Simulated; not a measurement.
# Li3Al2: the cost of one run

Computed with an electronic-structure code (DFT PBE, scalar-relativistic, plane waves, PAW, unless a step's input says otherwise).

## (1) The starting structure

Symmetry: P1, No. 1, triclinic system. The conventional cell has a = 4.252 Å, b = 4.553 Å, c = 4.646 Å, α = 90.05°, β = 101.34°, γ = 92.69°. Li (site symmetry 1) is surrounded by 1 Li at 2.04 Å and 1 Al at 2.29 Å. Li (site symmetry 1) has 2 Al at 2.30 to 2.52 Å and 1 Li at 2.65 Å as nearest neighbours. Around Li (site symmetry 1) lie 1 Li at 2.04 Å and 1 Al at 2.31 Å. Around Al (site symmetry 1) lie 1 Al at 1.93 Å.

Coordinates:

```
CELL_PARAMETERS angstrom
4.55288 0.00000 0.00000
-0.19939 4.24747 0.00000
0.00392 0.91485 4.55467
ATOMIC_POSITIONS crystal
Li 0.38023 0.45042 0.74087
Li 0.11538 0.74834 0.11036
Li 0.64079 0.85703 0.73053
Al 0.35314 0.15476 0.37785
Al 0.71645 0.40134 0.26204
```

This is candidate A: random cell without symmetry.

## (2) A loose first relaxation (candidate A)

input.yaml reads:

```yaml
crystal:
  lattice:
    - [4.5528843845, 0.0, 0.0]
    - [-0.1993907565, 4.2474714457, 0.0]
    - [0.0039198334, 0.914847877, 4.554669532]
  atoms:
    - { symbol: Li, position: [0.3802306299, 0.4504162092, 0.7408671741] }
    - { symbol: Li, position: [0.1153796213, 0.7483440435, 0.1103632417] }
    - { symbol: Li, position: [0.6407856932, 0.8570315059, 0.730531019] }
    - { symbol: Al, position: [0.3531422476, 0.1547554564, 0.3778497872] }
    - { symbol: Al, position: [0.7164535677, 0.4013351813, 0.2620442123] }
basis:
  ecutwfc: 420
kpoints:
  mp_grid: { grid: [4, 4, 4] }
hamiltonian:
  xc: pbe
scf:
  occupations: { method: gaussian, width: 0.1 }
  lower_state_search: "off"
output:
  forces: true
  stress: true
  eigenvalues: true
relax:
  adjacent_minimum: "off"
  f_tol: 0.04
  max_steps: 70
  cell: { stress_tol: 0.4 }
```

Launch:

```sh
> dft run input.yaml --threads 1 --pin off --max-ram 2560MiB --backend cpu --events-out ev --progress --plain --runs-dir out
```

Q: Estimate wall time and peak memory on 1 thread of Intel Xeon Platinum 8259CL at 2.50GHz (Skylake/Cascade Lake), shared host.

About 95 s, with a peak of 0.42 GiB.
